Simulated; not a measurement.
# Os3Ru: a trial structure relaxed, part 2 of 2

Where does Os3Ru go from the start given, BiF3 (D0_3) type (Fm-3m, No. 225)?

DFT PBE, scalar-relativistic, plane waves, PAW. The steps go on from the part before.

## 4. The relaxation

The input, input.yaml:

```yaml
crystal:
  lattice:
    - [0.0, 3.0798298306, 3.0798298306]
    - [3.0798298306, 0.0, 3.0798298306]
    - [3.0798298306, 3.0798298306, 0.0]
  atoms:
    - { symbol: Ru, position: [0.0, 0.0, 0.0] }
    - { symbol: Os, position: [0.5, 0.5, 0.5] }
    - { symbol: Os, position: [0.25, 0.25, 0.25] }
    - { symbol: Os, position: [0.75, 0.75, 0.75] }
basis:
  ecutwfc: 420
kpoints:
  mp_grid: { grid: [14, 14, 14] }
hamiltonian:
  xc: pbe
scf:
  occupations: { method: gaussian, width: 0.1 }
output:
  forces: true
  stress: true
  eigenvalues: true
relax:
  adjacent_minimum: "off"
  f_tol: 0.01
  max_steps: 80
  cell: { stress_tol: 0.05 }
```

Started as:

```bash
$ dft run input.yaml --threads 1 --pin off --max-ram 2560MiB --backend cpu --events-out ev --progress --plain --runs-dir out
```

What it wrote:

```text
Warning: RAYON_NUM_THREADS=1 ignored (pool sized by the plan → 1); use --threads N
Engine: dft, x86_64-unknown-linux-gnu
Pseudopotentials: kind: paw
Pseudopotential: Ru, paw, valence charge 16, recommended cutoff 420 eV (normal), Ru.paw
Pseudopotential: Os, paw, valence charge 16, recommended cutoff 420 eV (normal), Os.paw
Functional definition: PBE
  parameter kappa = 0.804
  parameter beta = 0.06672455060314922
  exchange = pbe_x(kappa = kappa, mu = beta*pi^2/3)
  correlation = pbe_c(beta = beta)
Crystal: 4 atoms, lattice volume = 58.427 Å³
Basis set: ecut = 420 eV, 1139 PW (Γ), exchange–correlation on 60×60×60 points (8 copies of the dense FFT grid, shifted against one another)
Bands: 39, of which v1, the nominal top of the filled ones, is band 32 counted from 1 (31 counted from 0)
Symmetry: 48 space group operations
Space group: Fm-3m (ITA 225), of the structure as read, at distance tolerance 3.9e-5 Å
k-points: 104 of 2744
Non-local potential: Ru, projectors of the file, l = 0: 3, l = 1: 2, l = 2: 2, l = 3: 1
Non-local potential: Os, projectors of the file, l = 0: 3, l = 1: 2, l = 2: 2, l = 3: 1
PAW form: soft (Blöchl's): semilocal exchange-correlation on the pseudo side does not see the compensation charge
PAW one-centre angular grid: Ru, 590 points (default); XC on 64 Gauss nodes
PAW one-centre angular grid: Os, 590 points (default); XC on 64 Gauss nodes
Initial density: superposition of atomic densities (neutral atoms: chi_scale 0, normalization atom), corrected by the library's trained network
Initial wavefunctions: pseudopotential atomic-orbital guess
Functional: x = pbe(κ = 0.804, μ = 0.2195149727645171), c = pbe(β = 0.06672455060314922)
SCF iter   1: F=—  HF=-40029.198825 eV  |F-HF|=—  |Δ(HF+E_count)|=         —  Δρ=1.80e-2  dr2=3.74e-1  ethr=1.77e-3  ⟨swp⟩=5.2  Hψ=13131  notcnv=0
preconditioner: auto → Kerker (q_TF=auto, 2.770 Å⁻¹)  [metal: Δε(μ)=0.001 eV  Ē_g=5.475 eV  σ=0.100 eV  W_gap=0.01  n_scr=14 (ndim 8)  ℏωp=27.5 eV  f_vac=0.000  D(μ)=5.48/eV (n_scr^D=64)]
SCF iter   2: F=—  HF=-40029.184004 eV  |F-HF|=—  |Δ(HF+E_count)|=   1.48e-2  Δρ=8.42e-3  dr2=8.89e-2  ethr=5.84e-4  ⟨swp⟩=1.0  Hψ=4888  notcnv=0
SCF iter   3: F=—  HF=-40029.179092 eV  |F-HF|=—  |Δ(HF+E_count)|=   4.91e-3  Δρ=1.62e-3  dr2=9.20e-4  ethr=1.39e-4  ⟨swp⟩=1.1  Hψ=3963  notcnv=0
SCF iter   4: F=—  HF=-40029.178990 eV  |F-HF|=—  |Δ(HF+E_count)|=   1.02e-4  Δρ=3.24e-4  dr2=1.37e-4  ethr=1.44e-6  ⟨swp⟩=2.5  Hψ=6553  notcnv=0
SCF iter   5: F=—  HF=-40029.178982 eV  |F-HF|=—  |Δ(HF+E_count)|=   8.31e-6  Δρ=1.26e-4  dr2=1.08e-5  ethr=2.15e-7  ⟨swp⟩=1.2  Hψ=3979  notcnv=0
SCF iter   6: F=—  HF=-40029.178979 eV  |F-HF|=—  |Δ(HF+E_count)|=   3.14e-6  Δρ=1.22e-5  dr2=1.10e-7  ethr=1.69e-8  ⟨swp⟩=1.2  Hψ=3974  notcnv=0
SCF iter   7: F=-40029.178979 eV  HF=-40029.178979 eV  |F-HF|=1.76e-9  |Δ(HF+E_count)|=   1.06e-8  Δρ=2.38e-6  dr2=3.18e-9  ethr=1.56e-10  ⟨swp⟩=6.6  Hψ=13296  notcnv=0
SCF 1 converged in 7 iterations: F = -40029.178979 eV  dr2 = 3.18e-9
relax step   1: F+E_penalty+E_count = -40029.17897882 eV  Δ(F+E_penalty+E_count) = +0.000e0 eV  max|allowed force component| = 1.156e-18 eV/Å  Δτ_max = 0.0000 Å  P = +0.174 GPa  Ω = 58.427 Å³  (7 SCF iters, dr2 threshold 1.00e-7 eV, accepted)
Crystal: 4 atoms, lattice volume = 58.517 Å³
Initial density: handed on by an earlier stage of this run
Initial wavefunctions: those handed on with the density
iter 1 solved again at ethr=1.13e-7 eV; its pass at ethr=3.10e-3 eV (dr2=7.24e-5 eV) is discarded
SCF iter   1: F=—  HF=-40029.178893 eV  |F-HF|=—  |Δ(HF+E_count)|=         —  Δρ=2.52e-4  dr2=7.19e-5  ethr=1.13e-7  ⟨swp⟩=2.1  Hψ=15073  notcnv=0
preconditioner: auto → Kerker (q_TF=auto, 2.769 Å⁻¹)  [metal: Δε(μ)=0.021 eV  Ē_g=5.449 eV  σ=0.100 eV  W_gap=0.12  n_scr=14 (ndim 8)  ℏωp=27.5 eV  f_vac=0.000  D(μ)=5.98/eV (n_scr^D=64)]
SCF iter   2: F=—  HF=-40029.178886 eV  |F-HF|=—  |Δ(HF+E_count)|=   7.37e-6  Δρ=1.12e-4  dr2=1.58e-5  ethr=1.12e-7  ⟨swp⟩=1.0  Hψ=4056  notcnv=0
SCF iter   3: F=—  HF=-40029.178885 eV  |F-HF|=—  |Δ(HF+E_count)|=   8.79e-7  Δρ=2.53e-5  dr2=3.53e-7  ethr=2.48e-8  ⟨swp⟩=1.0  Hψ=4056  notcnv=0
iter 4 did not close the SCF: its close was put off for the readings that it lacked (scf_convergence_deferred on its scf_iter line)
SCF iter   4: F=-40029.178885 eV  HF=-40029.178885 eV  |F-HF|=4.08e-9  |Δ(HF+E_count)|=   4.56e-8  Δρ=2.72e-6  dr2=6.18e-9  ethr=5.51e-10  ⟨swp⟩=1.1  Hψ=4121  notcnv=0
iter 5 did not close the SCF: its close was put off for the readings that it lacked (scf_convergence_deferred on its scf_iter line)
SCF iter   5: F=-40029.178885 eV  HF=-40029.178885 eV  |F-HF|=2.91e-11  |Δ(HF+E_count)|=  3.64e-11  Δρ=4.56e-7  dr2=1.08e-10  ethr=9.66e-12  ⟨swp⟩=2.2  Hψ=5906  notcnv=0
SCF iter   6: F=-40029.178885 eV  HF=-40029.178885 eV  |F-HF|=7.28e-12  |Δ(HF+E_count)|=  7.28e-12  Δρ=1.33e-7  dr2=8.16e-12  ethr=1.00e-12  ⟨swp⟩=1.3  Hψ=8749  notcnv=0
SCF 2 converged in 6 iterations: F = -40029.178885 eV  dr2 = 8.16e-12
relax step   2: F+E_penalty+E_count = -40029.17888480 eV  Δ(F+E_penalty+E_count) = +9.403e-5 eV  max|allowed force component| = 1.171e-17 eV/Å  Δτ_max = 0.0000 Å  P = -0.347 GPa  Ω = 58.517 Å³  energy of the carried Pulay correction = -4.480e-5 eV  (6 SCF iters, dr2 threshold 7.54e-8 eV, rejected (line search))
Crystal: 4 atoms, lattice volume = 58.457 Å³
iter 1 solved again at ethr=5.04e-8 eV; its pass at ethr=3.10e-3 eV (dr2=3.23e-5 eV) is discarded
SCF iter   1: F=—  HF=-40029.178986 eV  |F-HF|=—  |Δ(HF+E_count)|=         —  Δρ=1.67e-4  dr2=3.16e-5  ethr=5.04e-8  ⟨swp⟩=2.1  Hψ=15130  notcnv=0
preconditioner: auto → Kerker (q_TF=auto, 2.770 Å⁻¹)  [metal: Δε(μ)=0.019 eV  Ē_g=5.456 eV  σ=0.100 eV  W_gap=0.11  n_scr=14 (ndim 8)  ℏωp=27.5 eV  f_vac=0.000  D(μ)=5.98/eV (n_scr^D=64)]
SCF iter   2: F=—  HF=-40029.178984 eV  |F-HF|=—  |Δ(HF+E_count)|=   2.68e-6  Δρ=7.45e-5  dr2=6.95e-6  ethr=4.94e-8  ⟨swp⟩=1.0  Hψ=4056  notcnv=0
SCF iter   3: F=—  HF=-40029.178980 eV  |F-HF|=—  |Δ(HF+E_count)|=   3.29e-6  Δρ=1.68e-5  dr2=1.54e-7  ethr=1.09e-8  ⟨swp⟩=1.0  Hψ=4056  notcnv=0
SCF iter   4: F=—  HF=-40029.178980 eV  |F-HF|=—  |Δ(HF+E_count)|=   1.43e-7  Δρ=1.77e-6  dr2=2.57e-9  ethr=2.41e-10  ⟨swp⟩=1.1  Hψ=4103  notcnv=0
SCF iter   5: F=—  HF=-40029.178980 eV  |F-HF|=—  |Δ(HF+E_count)|=  3.64e-11  Δρ=3.02e-7  dr2=5.06e-11  ethr=4.01e-12  ⟨swp⟩=2.1  Hψ=5527  notcnv=0
SCF iter   6: F=-40029.178980 eV  HF=-40029.178980 eV  |F-HF|=0.00e0  |Δ(HF+E_count)|=  7.28e-12  Δρ=8.58e-8  dr2=3.34e-12  ethr=1.00e-12  ⟨swp⟩=4.0  Hψ=13269  notcnv=0
SCF 3 converged in 6 iterations: F = -40029.178980 eV  dr2 = 3.34e-12
relax step   3: F+E_penalty+E_count = -40029.17898025 eV  Δ(F+E_penalty+E_count) = -1.426e-6 eV  max|allowed force component| = 1.409e-17 eV/Å  Δτ_max = 0.0000 Å  P = -0.000 GPa  Ω = 58.457 Å³  energy of the carried Pulay correction = -1.495e-5 eV  (6 SCF iters, accepted)
Initial wavefunctions: pseudopotential atomic-orbital guess (no wavefunctions were taken with the density)
iter 1 solved again at ethr=2.34e-8 eV; its pass at ethr=3.10e-3 eV (dr2=1.50e-5 eV) is discarded
SCF iter   1: F=—  HF=-40029.179001 eV  |F-HF|=—  |Δ(HF+E_count)|=         —  Δρ=1.83e-6  dr2=5.16e-10  ethr=2.34e-8  ⟨swp⟩=3.0  Hψ=24743  notcnv=0
eigensolver tolerance schedule: the retry pair's looser diagonalisation over-reported the residual by 28953.30 of it (diagonalisation noise at 0.28 of the residual, at the tolerance the schedule requests for it); recorded, not acted on — ethr = c·dr2/N_el stays at c = 1.0e-1
preconditioner: auto → Kerker (q_TF=auto, 2.770 Å⁻¹)  [metal: Δε(μ)=0.020 eV  Ē_g=5.456 eV  σ=0.100 eV  W_gap=0.11  n_scr=14 (ndim 8)  ℏωp=27.5 eV  f_vac=0.000  D(μ)=5.98/eV (n_scr^D=64)]
SCF iter   2: F=—  HF=-40029.178997 eV  |F-HF|=—  |Δ(HF+E_count)|=   3.84e-6  Δρ=1.03e-6  dr2=1.17e-10  ethr=1.00e-12  ⟨swp⟩=3.0  Hψ=10106  notcnv=0
iter 3 did not close the SCF: its close was put off for the readings that it lacked (scf_convergence_deferred on its scf_iter line)
SCF iter   3: F=-40029.178997 eV  HF=-40029.178997 eV  |F-HF|=1.46e-11  |Δ(HF+E_count)|=  7.28e-12  Δρ=3.92e-7  dr2=1.44e-11  ethr=1.00e-12  ⟨swp⟩=1.0  Hψ=4056  notcnv=0
iter 4 did not close the SCF: its close was put off for the readings that it lacked (scf_convergence_deferred on its scf_iter line)
SCF iter   4: F=-40029.178997 eV  HF=-40029.178997 eV  |F-HF|=7.28e-12  |Δ(HF+E_count)|=  2.18e-11  Δρ=4.44e-8  dr2=2.51e-13  ethr=1.00e-12  ⟨swp⟩=1.0  Hψ=4056  notcnv=0
iter 5 did not close the SCF: its close was put off for the readings that it lacked (scf_convergence_deferred on its scf_iter line)
SCF iter   5: F=-40029.178997 eV  HF=-40029.178997 eV  |F-HF|=7.28e-12  |Δ(HF+E_count)|=    0.00e0  Δρ=1.00e-8  dr2=6.37e-14  ethr=1.00e-12  ⟨swp⟩=1.0  Hψ=4056  notcnv=0
iter 6 did not close the SCF: its close was put off for the readings that it lacked (scf_convergence_deferred on its scf_iter line)
SCF iter   6: F=-40029.178997 eV  HF=-40029.178997 eV  |F-HF|=1.46e-11  |Δ(HF+E_count)|=  1.46e-11  Δρ=3.19e-9  dr2=6.59e-15  ethr=1.00e-12  ⟨swp⟩=1.0  Hψ=4056  notcnv=0
SCF iter   7: F=-40029.178997 eV  HF=-40029.178997 eV  |F-HF|=1.46e-11  |Δ(HF+E_count)|=    0.00e0  Δρ=1.82e-9  dr2=2.54e-15  ethr=1.00e-12  ⟨swp⟩=2.0  Hψ=8639  notcnv=0
SCF 4 converged in 7 iterations: F = -40029.178997 eV  dr2 = 2.54e-15
relax step   4: F+E_penalty+E_count = -40029.17899707 eV  Δ(F+E_penalty+E_count) = -1.682e-5 eV  max|allowed force component| = 1.344e-17 eV/Å  Δτ_max = 0.0000 Å  P = -0.001 GPa  Ω = 58.457 Å³  stress off target by 8.42e-4 GPa  SCF on the basis re-selected at this cell (its energy is not comparable with the rows above)  (7 SCF iters)
basis re-selected at this cell: Δ(F+E_penalty+E_count) = -1.682e-5 eV, ΔP = -0.000 GPa vs the last step (what re-selecting the basis moved, of the pressure what is left beyond the Pulay correction that the steps carried, after the strain that the cell walked since its last selection, with what the two solves' SCF thresholds leave and, on support functions, any second-order correction that the steps lacked; it is no measure of the basis error at this ecutwfc). This SCF's stress stands 8.42e-4 GPa from its target on what of the cell is left free (relax.cell.stress_tol is 5.00e-2 GPa) and its largest allowed force component is 1.34e-17 eV/Å (relax.f_tol is 1.00e-2 eV/Å): within both
SCF converged after 7 iterations
Free energy (F): -40029.178997 eV
Harris-Foulkes:  -40029.178997 eV  (|F-HF|=1.46e-11)
Internal energy: -40029.149099 eV  (E = F + TS)
E sigma→0 (E₀):  -40029.164048 eV
Entropy (-TS):   -0.029898 eV (-7.475 meV/atom)
Fermi energy:    24.124278 eV
--- Per-component energies (eV) ---
  E_band       = -325.527423
  E_kinetic    = 2199.096499
  E_local      = -3818.882933  (includes V_loc(G=0)·N_el)
  E_nonlocal   = 338.504941
  E_hartree    = 1447.339588
  E_xc         = -988.645282
  E_vxc        = -1088.626798  (∫ρ·V_xc dr)
  E_paw        = -30496.325036  (= ΣΔE_a)
  E_vpaw       = -850.297936  (= ΣTr[D̂ρ^β])
  E_aug_tail   = -0.000373  (compensation charges beyond the density's cutoff)
  E_ewald      = -8710.236503
  E_smearing   = -0.029898  (= −TS)
  E_closure    = -0.000000  (closes the sum)
  Σ components = -40029.178997   (vs F -40029.178997, Δ=0.00e0)
--- Forces (eV/Å), atoms counted from 1 ---
  atom   1  Ru    -0.00000000     0.00000000     0.00000000
  atom   2  Os     0.00000000    -0.00000000    -0.00000000
  atom   3  Os     0.00000000    -0.00000000    -0.00000000
  atom   4  Os    -0.00000000     0.00000000     0.00000000
  max |Σ_I F_I| component: 1.73e-18 eV/Å
--- Stress (GPa, compression-positive) ---
       -0.000842       0.000000      -0.000000
       -0.000000      -0.000842       0.000000
       -0.000000       0.000000      -0.000842
  P = ⅓ Tr σ = -0.0008 GPa (-0.008 kbar)
--- Band table (eV; the first three rows and the last of 104) ---
  k-point 0: bands = ["-62.6234", "-62.3690", "-62.3657", "-48.7956", "-22.1696", "-22.1696", "-22.1696", "-21.8755", "-21.8755", "-21.8755", "-21.6285", "-21.6285", "-21.6285", "-18.8048", "-18.8048", "-18.8048", "14.0123", "17.2392", "17.2392", "19.7545", "19.7545", "19.7545", "19.7902", "19.7902", "19.7902", "21.0312", "21.0312", "21.0312", "24.0469", "24.0469", "24.5848", "24.5848", "24.9475", "24.9475", "26.3228", "26.3228", "26.3228", "30.0391", "31.1953"]
  k-point 1: bands = ["-62.6229", "-62.3693", "-62.3660", "-48.7957", "-22.1731", "-22.1731", "-22.1724", "-21.8728", "-21.8728", "-21.8688", "-21.6320", "-21.6279", "-21.6279", "-18.8055", "-18.8046", "-18.8046", "14.1006", "17.2963", "17.2963", "19.3562", "19.5892", "19.5892", "19.9593", "19.9593", "20.0732", "21.0011", "21.0011", "21.1217", "24.0179", "24.0179", "24.5707", "24.5707", "24.9226", "24.9226", "25.9279", "26.2515", "26.2515", "30.1442", "31.2548"]
  k-point 2: bands = ["-62.6216", "-62.3700", "-62.3665", "-48.7958", "-22.1825", "-22.1825", "-22.1794", "-21.8657", "-21.8657", "-21.8487", "-21.6444", "-21.6261", "-21.6261", "-18.8072", "-18.8038", "-18.8038", "14.3596", "17.4649", "17.4649", "18.9453", "19.4382", "19.4382", "20.1162", "20.1162", "20.1516", "20.9079", "20.9079", "21.3949", "23.9475", "23.9475", "24.5308", "24.5308", "24.8498", "24.8498", "24.9494", "26.0565", "26.0565", "30.3833", "31.3670"]
  k-point 103: bands = ["-62.6104", "-62.3745", "-62.3733", "-48.7964", "-22.3016", "-22.2219", "-22.1630", "-21.9231", "-21.7328", "-21.7294", "-21.6791", "-21.6571", "-21.6194", "-18.8112", "-18.8031", "-18.7898", "17.3219", "17.4361", "17.6141", "18.0733", "19.6772", "19.7322", "20.2302", "20.2984", "20.4559", "20.5473", "21.2541", "21.4058", "22.9482", "22.9931", "23.4039", "23.4084", "25.1764", "25.2541", "25.5053", "25.7490", "25.8489", "25.8785", "25.9631"]
--- Relaxed structure (3 steps of the walk, 2 accepted, 1 SCFs on fresh bases) ---
  F+E_penalty+E_count = -40029.17899707 eV   max|allowed force component| = 1.344e-17 eV/Å   (the final SCF, on the basis selected at the relaxed cell)
  cell:  # Å, volume = 58.4568 Å³
    - [9.553822561679232e-35, 3.080361800894345, 3.080361800894345]
    - [3.080361800894345, 2.5476860164477963e-35, 3.080361800894345]
    - [3.080361800894345, 3.080361800894345, -1.9107645123358462e-35]
  atoms:
    - { symbol: Ru, position: [-6.230845966393973e-37, 6.434406018384383e-37, 7.2804524844695275e-37] }
    - { symbol: Os, position: [0.49999999999999994, 0.49999999999999994, 0.49999999999999994] }
    - { symbol: Os, position: [0.24999999999999997, 0.24999999999999997, 0.24999999999999997] }
    - { symbol: Os, position: [0.75, 0.75, 0.75] }
```

Run time: 33 s. Hardware: 1 thread of Intel Xeon at 2.80GHz (Skylake/Cascade Lake), shared host; peak memory 0.54 GiB.

Step by step:

| step | energy from step 1 (eV/cell) | largest force component (eV/Å) | pressure (GPa) | volume (Å³) |
| --- | --- | --- | --- | --- |
| 1 | 0.0000 | 0.0000 | 0.17 | 58.43 |
| 2 | 0.0001 | 0.0000 | -0.35 | 58.52 |
| 3 | 0.0000 | 0.0000 | 0.00 | 58.46 |
| 4 | 0.0000 | 0.0000 | 0.00 | 58.46 |

Step 1 is the start. Step 4 repeats the geometry before it on a plane-wave basis chosen anew for that cell, so its energy need not be comparable with the rows above. Step 2 was tried and not accepted.

Lengths and angles in the start's conventional setting:

|  | before | after | change |
| --- | --- | --- | --- |
| a (Å) | 6.160 | 6.161 | 0.0 % |
| b (Å) | 6.160 | 6.161 | 0.0 % |
| c (Å) | 6.160 | 6.161 | 0.0 % |
| volume (Å³/atom) | 14.61 | 14.61 | +0.1 % |
| shortest distance (Å) | 2.667 | 2.668 | 0.0 % |
| space group (0.01 Å) | Fm-3m | Fm-3m | same |

The run keeps the 48 symmetry operations of the start, so it could not have lowered the symmetry.

## 5. Results

The summary covers parts 1 to 2. Changes of volume or cell count from the first structure of part 1.

Formation energies count from the elements, computed with the same settings in runs not shown here.

| quantity | value |
| --- | --- |
| cell (conventional) | a = 6.161 Å, b = 6.161 Å, c = 6.161 Å, α = 90.00°, β = 90.00°, γ = 90.00° |
| space group | Fm-3m (No. 225) |
| volume | 14.61 Å³/atom |
| gap on the mesh | none (metal) |
| formation energy from the elements | +0.792 eV/atom |

The space group stayed Fm-3m, and from the first guess the volume went from 15.11 to 14.61 Å³/atom. The formation energy of +0.79 eV/atom is positive, so the elements lie lower than this structure; another structure of the compound can lie lower. The runs treat Os without spin-orbit coupling.
